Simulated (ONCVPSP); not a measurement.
# Pseudopotential generation for copper: ONCV, LDA (Perdew-Wang 92)

Task: generate the file, and judge it by its errors in other configurations, its logarithmic derivatives, its ghosts and its cutoff.

Program: ONCVPSP 4.0.1.1 (patched build). Reference atom: LDA (Perdew-Wang 92), scalar-relativistic, spherical and spin-unpolarised. All values are calculated.

### Step 1. Settings

The settings as typed:

```json
{
  "element": "copper (Cu, Z = 29)",
  "type": "optimised norm-conserving Vanderbilt (ONCV)",
  "frozen core": "[Ne]",
  "valence charge": "19",
  "reference configuration": "3s2 3p6 3d10 4s1",
  "partial waves": "3s+4s: rc 1.25 bohr, ncon 4, nbas 7, qcut 10.5 1/bohr, 2 projectors; 3p: rc 1.05 bohr, ncon 4, nbas 8, qcut 10.7 1/bohr, 1 projector; 3d: rc 1.05 bohr, ncon 4, nbas 9, qcut 16.9 1/bohr, local",
  "local potential": "the d channel",
  "core correction": "Teter function fitted to the true core (icmod 2), fcfact 0.25"
}
```

An earlier all-electron run gives the scale for the radii.

All-electron outer shells of the reference configuration (LDA (PZ), scalar-relativistic, ld1.x):

```tsv
shell	level (eV)	outermost node (bohr)	outermost maximum (bohr)
2p	-916.44	–	0.16
3s	-114.15	0.29	0.61
3p	-72.03	0.26	0.62
3d	-5.32	–	0.60
4s	-4.87	0.89	2.24
4p	-0.79	0.98	3.52
```

### Step 2. The generation run

Input file Cu.dat:

```
# ATOM AND REFERENCE CONFIGURATION
# atsym  z   nc   nv     iexc    psfile
  Cu 29.00    3    4  -001012      upf
#
#   n    l    f
    1    0    2.00
    2    0    2.00
    2    1    6.00
    3    0    2.00
    3    1    6.00
    3    2   10.00
    4    0    1.00
#
# PSEUDOPOTENTIAL AND OPTIMIZATION
# lmax
    2
#
#   l,   rc,      ep,       ncon, nbas, qcut
    0    1.25    0.00    4    7   10.50
    1    1.05    0.00    4    8   10.70
    2    1.05    0.00    4    9   16.90
#
# LOCAL POTENTIAL
# lloc, lpopt,  rc(5),   dvloc0
    2    5    1.05    0.00
#
# VANDERBILT-KLEINMAN-BYLANDER PROJECTORs
# l, nproj, debl
    0    2    1.80
    1    1    1.60
    2    0    2.60
#
# MODEL CORE CHARGE
# icmod, fcfact, rcfact
    2    0.25    0.70
#
# LOG DERIVATIVE ANALYSIS
# epsh1, epsh2, depsh
   -6.00    5.00    0.04
#
# OUTPUT GRID
# rlmax, drl
    6.00    0.01
#
# TEST CONFIGURATIONS
# ncnf
    4
# nvcnf
#   n    l    f
    4
    3    0    2.00
    3    1    6.00
    3    2   10.00
    4    0    0.00
#
    4
    3    0    2.00
    3    1    6.00
    3    2    9.00
    4    0    0.00
#
    4
    3    0    2.00
    3    1    6.00
    3    2    8.00
    4    0    0.00
#
    4
    3    0    2.00
    3    1    6.00
    3    2    9.00
    4    0    2.00
#
```

The run is started by

```
oncvpsp.x < Cu.dat > Cu.out
```

What the program wrote to Cu.out (without the consistency checks and plot data):

```text
ONCVPSP  (Optimized Norm-Conservinng Vanderbilt PSeudopotential)
scalar-relativistic version 4.0.1.1, modified

#   n    l    f        energy (Ha)
    1    0    2.00    -3.2461996E+02
    2    0    2.00    -3.8968717E+01
    2    1    6.00    -3.3678021E+01
    3    0    2.00    -4.1949477E+00
    3    1    6.00    -2.6471307E+00
    3    2   10.00    -1.9566612E-01
    4    0    1.00    -1.7853985E-01

Reference configufation results
  iterations    39
  all-electron total energy (Ha)   -1.65226354D+03

Begin loop to  construct optimized pseudo wave functions
and semi-local pseudopoentials for all angular momenta

Calculating optimized projector #   1

 for l=   0

    Fraction of norm inside rc  0.958398
    Optimizing pswf for qcut=  10.51 a_B^-1,  ecut=  55.24 Ha
    Residual kinetic energy error=  5.37D-07 Ha

    Energy error per electron        Cutoff
         Ha          eV             Ha
         0.01000     0.27211       21.33
         0.00100     0.02721       34.37
         0.00010     0.00272       42.32
         0.00001     0.00027       48.20

Calculating optimized projector #   2

 for l=   0

    Fraction of norm inside rc  0.036845
    Optimizing pswf for qcut=  10.51 a_B^-1,  ecut=  55.24 Ha
    Residual kinetic energy error=  7.21D-07 Ha

    Energy error per electron        Cutoff
         Ha          eV             Ha
         0.01000     0.27211        8.96
         0.00100     0.02721       28.20
         0.00010     0.00272       39.69
         0.00001     0.00027       47.59

Calculating optimized projector #   1

 for l=   1

    Fraction of norm inside rc  0.845931
    Optimizing pswf for qcut=  10.71 a_B^-1,  ecut=  57.35 Ha
    Residual kinetic energy error=  1.58D-05 Ha

    Energy error per electron        Cutoff
         Ha          eV             Ha
         0.01000     0.27211       35.66
         0.00100     0.02721       44.67
         0.00010     0.00272       51.96
         0.00001     0.00027       60.18

Calculating optimized projector #   1

 for l=   2

    Fraction of norm inside rc  0.626419
    Optimizing pswf for qcut=  16.88 a_B^-1,  ecut= 142.49 Ha
    Residual kinetic energy error=  1.41D-05 Ha

    Energy error per electron        Cutoff
         Ha          eV             Ha
         0.01000     0.27211       81.83
         0.00100     0.02721       98.27
         0.00010     0.00272      112.71
         0.00001     0.00027      323.89

Construct Vanderbilt / Kleinmman-Bylander projectors

B matrix Hermiticity error, ll=   0
   1   2    4.2435E-04

  Orthonormal projector coefficients  4.2622E+01  1.1786E+01

Model core correction analysis
  based on d2Exc/dn_idn_j

d2excae - all-electron derivatives

   -4.111604D-02   -3.848420D-02   -2.743010D-02   -1.784614D-03
   -3.848430D-02   -3.698857D-02   -2.694409D-02   -2.188155D-03
   -2.743036D-02   -2.694427D-02   -2.406293D-02   -7.434485D-03
   -1.784612D-03   -2.188100D-03   -7.431552D-03   -3.348891D-02

d2excps - pseudofunction derivatives with no core correction

   -4.758306D-02   -4.122385D-02   -3.081305D-02   -2.202846D-03
   -4.122423D-02   -3.947304D-02   -3.054295D-02   -2.321226D-03
   -3.081340D-02   -3.054314D-02   -2.628473D-02   -7.548988D-03
   -2.202940D-03   -2.321175D-03   -7.546058D-03   -3.351228D-02

rms 2nd derivative error    2.705889E-03

amplitude prefactor, scale prefactor
    7.3287    1.2586

d2excps - pseudofunction derivatives with core correction

   -3.858859D-02   -3.708147D-02   -2.836525D-02   -1.749731D-03
   -3.708146D-02   -3.700445D-02   -2.892558D-02   -2.117570D-03
   -2.836539D-02   -2.892574D-02   -2.517724D-02   -7.430370D-03
   -1.749722D-03   -2.117512D-03   -7.427438D-03   -3.348938D-02

rms 2nd derivative error    1.150523E-03

Pseudoatom total energy -196.866353

Diagnostic tests using Vanderbilt-Kleinman-Bylander pseudopotentials
  1 or more projectors used as specified by nproj input data

   l    rcore       rmatch      e in        delta e   norm test  slope test

   0   1.2513936   1.2893886  -4.1949477   0.0000078   1.0002068   1.0001860
   0   1.2513936   1.2893886  -0.1785398   0.0000047   1.0000438   1.0000354

   1   1.0520890   1.0840327  -2.6471307  -0.0000209   0.9999901   1.0000120

   2   1.0520890   1.0840327  -0.1956661  -0.0000013   0.9999749   0.9999807

 Testing for bound ghosts
   n   l    E NL Schr. Eq   E Basis Diag.   E Cutoff

   1   0       -4.194940       -4.194899    121.50
   2   0       -0.178535       -0.011737    121.50

   2   1       -2.647152       -2.646973    201.52

 Testing for highly-localized positive-energy ghosts
       l    <radius>/rc     E Basis Diag.   E Cutoff

       0        0.354567       29.383639    121.50  WARNING - GHOST(+)

Test configuration 0

   n   l     f        eae           eps        diff
   1   0  2.0000 -324.61996195
   2   0  2.0000  -38.96871653
   2   1  6.0000  -33.67802090
   3   0  2.0000   -4.19494765   -4.19493984    7.81D-06
   3   1  6.0000   -2.64713068   -2.64715160   -2.09D-05
   3   2 10.0000   -0.19566612   -0.19566744   -1.31D-06
   4   0  1.0000   -0.17853985   -0.17853512    4.73D-06

    Total energies and differences
      AE_ref= -1.65226354D+03  AE_tst= -1.65226354D+03  dif=  0.00D+00
      PS_ref= -1.96866353D+02  PS_tst= -1.96866353D+02  dif=  8.53D-14
      PSP excitation error= -8.53D-14

Test configuration 1

   n   l     f        eae           eps        diff
   1   0  2.0000 -324.93950587
   2   0  2.0000  -39.27851046
   2   1  6.0000  -33.98869132
   3   0  2.0000   -4.51415194   -4.51360157    5.50D-04
   3   1  6.0000   -2.96742625   -2.96708256    3.44D-04
   3   2 10.0000   -0.51474213   -0.51486238   -1.20D-04

    Total energies and differences
      AE_ref= -1.65226354D+03  AE_tst= -1.65195377D+03  dif=  3.10D-01
      PS_ref= -1.96866353D+02  PS_tst= -1.96556365D+02  dif=  3.10D-01
      PSP excitation error= -2.25D-04

Test configuration 2

   n   l     f        eae           eps        diff
   1   0  2.0000 -325.56606652
   2   0  2.0000  -39.91728589
   2   1  6.0000  -34.62600406
   3   0  2.0000   -5.13741963   -5.13936339   -1.94D-03
   3   1  6.0000   -3.58579148   -3.58731598   -1.52D-03
   3   2  9.0000   -1.10195248   -1.10304122   -1.09D-03

    Total energies and differences
      AE_ref= -1.65226354D+03  AE_tst= -1.65115671D+03  dif=  1.11D+00
      PS_ref= -1.96866353D+02  PS_tst= -1.95758672D+02  dif=  1.11D+00
      PSP excitation error= -8.51D-04

Test configuration 3

psatom: WARNING lschvkbb convergence error n,l,iter=   3   2   3
ea(ii),et,emin,emax -1.956674E-01 -2.152342E-01 -2.152342E-01 -2.152342E-01
run_config: WARNING for fully non-local PS atom, stg. 1
 WARNING no output for configuration 4

Test configuration 4

   n   l     f        eae           eps        diff
   1   0  2.0000 -324.81129017
   2   0  2.0000  -39.18129372
   2   1  6.0000  -33.88838731
   3   0  2.0000   -4.38840659   -4.39065713   -2.25D-03
   3   1  6.0000   -2.83605726   -2.83790083   -1.84D-03
   3   2  9.0000   -0.35991576   -0.36053694   -6.21D-04
   4   0  2.0000   -0.22200894   -0.22214380   -1.35D-04

    Total energies and differences
      AE_ref= -1.65226354D+03  AE_tst= -1.65218958D+03  dif=  7.40D-02
      PS_ref= -1.96866353D+02  PS_tst= -1.96791987D+02  dif=  7.44D-02
      PSP excitation error= -4.11D-04
```

Wall time 2 s (1 thread of Intel Xeon 6975P-C, shared host).

Partial waves on a coarse radial grid (AE all-electron, PS pseudo):

| r (bohr) | 3p AE | 3p PS |
| --- | --- | --- |
| 0.062 | -0.4266 | 0.0347 |
| 0.125 | -0.6560 | 0.1363 |
| 0.188 | -0.4622 | 0.2911 |
| 0.250 | -0.0698 | 0.4764 |
| 0.312 | 0.3490 | 0.6721 |
| 0.375 | 0.7100 | 0.8596 |
| 0.438 | 0.9735 | 1.0174 |
| 0.500 | 1.1370 | 1.1317 |
| 0.562 | 1.2206 | 1.2003 |
| 0.625 | 1.2420 | 1.2239 |
| 0.688 | 1.2178 | 1.2068 |
| 0.750 | 1.1641 | 1.1591 |
| 0.812 | 1.0923 | 1.0906 |
| 0.875 | 1.0093 | 1.0089 |
| 0.938 | 0.9222 | 0.9222 |
| 1.000 | 0.8368 | 0.8368 |
| 1.062 | 0.7543 | 0.7543 |
| 1.125 | 0.6751 | 0.6751 |
| 1.188 | 0.6015 | 0.6015 |
| 1.250 | 0.5349 | 0.5350 |
| 1.312 | 0.4744 | 0.4744 |
| 1.375 | 0.4188 | 0.4188 |
| 1.438 | 0.3689 | 0.3689 |
| 1.500 | 0.3250 | 0.3250 |
| 1.562 | 0.2860 | 0.2860 |
| 1.625 | 0.2507 | 0.2507 |

Densities times 4π (e/bohr³); a dash where the program caps the true core:

| r (bohr) | pseudo valence | true core | model core |
| --- | --- | --- | --- |
| 0.062 | 19.69 | – | 568.4 |
| 0.188 | 39.21 | – | 334.5 |
| 0.312 | 73.11 | 152.6 | 111.1 |
| 0.438 | 87.26 | 16.97 | 16.81 |
| 0.562 | 70.82 | 1.798 | 0.6884 |
| 0.688 | 45.59 | 0.1786 | 0.006813 |
| 0.812 | 26.95 | 0.01828 | 0.00291 |
| 0.938 | 15.49 | 0.001822 | 0.000522 |
| 1.062 | 9.049 | 0.0001918 | 4.568e-05 |
| 1.188 | 5.35 | 1.97e-05 | 5.972e-05 |
| 1.312 | 3.297 | 2.133e-06 | 6.611e-08 |
| 1.438 | 2.098 | 2.384e-07 | 0 |
| 1.562 | 1.399 | 0 | 0 |

### Step 3. Transferability, from the output's test configurations

1 test gave no usable energy difference (3s2 3p6 3d8 4s0).

The tests as a table, with energies relative to 3s2 3p6 3d10 4s1.

| valence configuration | charge | ΔE all-electron (eV) | error AE − PS (meV) |
| --- | --- | --- | --- |
| 3s2 3p6 3d10 4s0 | +1 | 8.429 | -6.1 |
| 3s2 3p6 3d9 4s0 | +2 | 30.118 | -23 |
| 3s2 3p6 3d9 4s2 | 0 | 2.012 | -11 |

### Step 4. Logarithmic derivatives

Taken from the files of the generation run. The phase is arctan(r·R′/R) of the radial function R, unwrapped, with energies in Ha. A pole is an energy at which the radial function vanishes at the test radius. The pseudo phase is shifted by a multiple of π to meet the all-electron one at the reference energy. Levels narrower than the energy grid can be missing from the poles. The last column is the largest difference on the grid between −0.5 and +0.5 Ha.

```tsv
channel	radius (bohr)	reference (Ha)	poles AE	poles PS	window around the reference with phases within 0.05 rad (Ha)	largest difference near zero (rad)
s	1.27	-0.18	-3.65	-3.65	the whole range	0.000
p	1.06	-2.65	-0.94	-0.91	below 4.1	0.009
d	1.06	-0.20	1.58	1.69	below 3.3	0.004
```

Phases (rad) along the scan:

| E (Ha) | p AE | p PS | s AE | s PS |
| --- | --- | --- | --- | --- |
| -5.96 | 0.929 | 0.940 | 1.022 | 1.022 |
| -5.40 | 0.779 | 0.793 | 0.757 | 0.758 |
| -4.84 | 0.520 | 0.537 | -0.215 | -0.214 |
| -4.28 | 0.060 | 0.078 | -1.260 | -1.260 |
| -3.72 | -0.543 | -0.535 | -1.552 | -1.552 |
| -3.16 | -0.993 | -0.992 | -1.678 | -1.678 |
| -2.60 | -1.248 | -1.248 | -1.760 | -1.760 |
| -2.04 | -1.400 | -1.399 | -1.827 | -1.827 |
| -1.48 | -1.500 | -1.498 | -1.895 | -1.895 |
| -0.92 | -1.573 | -1.570 | -1.971 | -1.971 |
| -0.36 | -1.632 | -1.627 | -2.068 | -2.068 |
| 0.20 | -1.684 | -1.676 | -2.202 | -2.202 |
| 0.76 | -1.732 | -1.722 | -2.404 | -2.404 |
| 1.32 | -1.780 | -1.767 | -2.722 | -2.721 |
| 1.88 | -1.831 | -1.814 | -3.171 | -3.169 |
| 2.44 | -1.888 | -1.866 | -3.630 | -3.627 |
| 3.00 | -1.956 | -1.928 | -3.962 | -3.958 |
| 3.56 | -2.042 | -2.005 | -4.171 | -4.167 |
| 4.12 | -2.156 | -2.107 | -4.306 | -4.303 |
| 4.68 | -2.317 | -2.250 | -4.398 | -4.395 |

### Step 5. Plane-wave cutoff and ghosts

Read off the output, the cutoffs (Ha) at which the residual kinetic energy of the hardest occupied pseudo-wave falls to 1 and 0.1 mHa per electron: 98 Ha and 113 Ha.

The program's own ghost test: no bound ghost flagged; GHOST(+) flagged for s at 799.6 eV.

Cutoff (Ha) at which the first wave of each channel reaches a given error (Ha per electron):

| error | s | p | d |
| --- | --- | --- | --- |
| 1.0e-02 | 21.3 | 35.7 | 81.8 |
| 3.2e-03 | 29.1 | 40.4 | 90.5 |
| 1.0e-03 | 34.4 | 44.7 | 98.3 |
| 3.2e-04 | 38.7 | 48.3 | 106.2 |
| 1.0e-04 | 42.3 | 52.0 | 112.7 |
| 3.2e-05 | 45.6 | 55.1 | 120.7 |
| 1.0e-05 | 48.2 | 60.2 | 323.9 |

### Step 6. What came out

| quantity | value |
| --- | --- |
| cutoffs for 1 and 0.1 mHa per electron, occupied waves | 98 Ha and 113 Ha |
| bound ghosts | none found |
| GHOST(+) flags | s at 800 eV |
| largest test error (AE − PS) | -23 meV, for 3s2 3p6 3d9 4s0 (1 test unsolved) |
| largest phase difference near zero energy, channels read | 0.009 rad |
| rms error of d²Exc/dn², without and with the model core | 2.71 and 1.15 mHa |

What this shows: The worst unpolarised test, 3s2 3p6 3d9 4s0, is off by 23 meV on 30.1 eV; by total energies transferability rates as good where solved. Of the tests 1 gave no usable energy difference, which is a warning in itself. The potential is very hard: the looser tolerance needs 98 Ha. At the looser tolerance the 3d wave is the slowest; 3p needs 45 Ha. No bound ghost shows below the valence levels. Near zero energy the phases of the channels with partial waves agree within 0.009 rad. The program also flags highly localised states, GHOST(+) (s).
